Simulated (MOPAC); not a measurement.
# C2H7GaO2 (SMILES CO[CH2][GaH][OH]): an attempt with MOPAC

Wanted: a structure relaxation of C2H7GaO2.

Program for the calculation: MOPAC 23.2.5.

5 further runs of the same task are left out: 1 that didn't finish, 4 set aside as unsound or not needed.

**1. The molecule**

The species is C2H7GaO2 (12 atoms), meant as a singlet with charge 0. SMILES: `CO[CH2][GaH][OH]`. Geometry: a rough force-field guess. This is one conformer, not always the lowest. The run starts from this shape.

Bond lengths: C1–O2 1.411 Å, O2–C3 1.403 Å, C3–Ga4 2.218 Å, Ga4–O5 2.250 Å, C1–H6 1.036 Å, C1–H7 1.128 Å, C1–H8 1.121 Å, C3–H9 1.145 Å, C3–H10 1.068 Å, Ga4–H11 0.974 Å, O5–H12 0.990 Å. Some angles: C1–O2–C3 105.9°, O2–C3–Ga4 115.2°, C3–Ga4–O5 77.0°, O2–C1–H6 114.5°, O2–C1–H7 106.0°, O2–C1–H8 106.7°, O2–C3–H9 105.3°, O2–C3–H10 110.0°, Ga4–C3–H9 57.8°, Ga4–C3–H10 134.8°.

**2. The input as written**

File job.mop:

```
PM6-DH2X RECALC=5 ITRY=100 DAMP=0.5 GNORM=0.1 AM1 SINGLET PL CYCLES=30 EF AUX(PRECISION=9) THREADS=1
C2H7GaO2

C     0.000000  0    0.000000  0    0.000000  0   0   0   0
O     1.411149  1    0.000000  0    0.000000  0   1   0   0
C     1.402690  1  105.881080  1    0.000000  0   2   1   0
Ga    2.218159  1  115.176140  1  -60.843390  1   3   2   1
O     2.250481  1   76.979030  1  116.839180  1   4   3   2
H     1.035612  1  114.465380  1   62.009790  1   1   2   3
H     1.127595  1  109.970670  1 -119.171990  1   1   6   2
H     1.121326  1  113.274700  1 -118.230030  1   1   6   7
H     1.145156  1  105.306260  1 -122.027360  1   3   2   1
H     1.068482  1  110.142330  1 -130.985520  1   3   9   4
H     0.973646  1  155.726310  1  -79.442170  1   4   9   3
H     0.989624  1  120.805170  1   58.010960  1   5   4  11
```

The run is started by

```sh
$ mopac job.mop
```

job.out:

```text
MOPAC v23.2.5
AM1 CALCULATION RESULTS

 *  AM1        - The AM1 Hamiltonian to be used
 *  PM6-DH2X   - CORRECT DISPERSION, HALOGEN AND HYDROGEN BOND TERMS USING PM6-DH2X
 *  SINGLET    - SPIN STATE DEFINED AS A SINGLET
 *  EF         - USE EF ROUTINE FOR MINIMUM SEARCH
 *  THREADS=1  - MULTI-THREADING NOT USED
 *  CYCLES=    - DO A MAXIMUM OF 30 STEPS
 *  RECALC=    - DO   5 CYCLES BETWEEN HESSIAN RECALC
 *  GNORM      - EXIT WHEN GRADIENT NORM DROPS BELOW 0.100
 *  ITRY=      - DO A MAXIMUM OF   100 ITERATIONS FOR SCF
 *  DAMP=      - DAMP SCF OSCILLATIONS USING DAMP=  0.50
 *  AUX        - OUTPUT AUXILIARY INFORMATION
 *  PL         - MONITOR CONVERGENCE IN DENSITY MATRIX

           ONLY ONE OF MNDO, MNDOD, AM1, PM3, RM1, PM6, PM7, PM8, AND INDO ALLOWED

          IMPOSSIBLE OPTION REQUESTED
 *
 *  Errors detected in keywords.  Job stopped here to avoid wasting time.
 *

 *                                                                            *
 *     Error and normal termination messages reported in this calculation     *
 *                                                                            *
 * IMPOSSIBLE OPTION REQUESTED                                                *
 * JOB ENDED NORMALLY                                                         *
 *                                                                            *

 TOTAL JOB TIME:             0.00 SECONDS

 == MOPAC DONE ==
```

It took 0.02 s on 1 thread of Arm Neoverse N1, shared host.

**3. What went wrong**

The input was rejected.

The telling line is `IMPOSSIBLE OPTION REQUESTED`. Cause: the input asks for two things that clash.
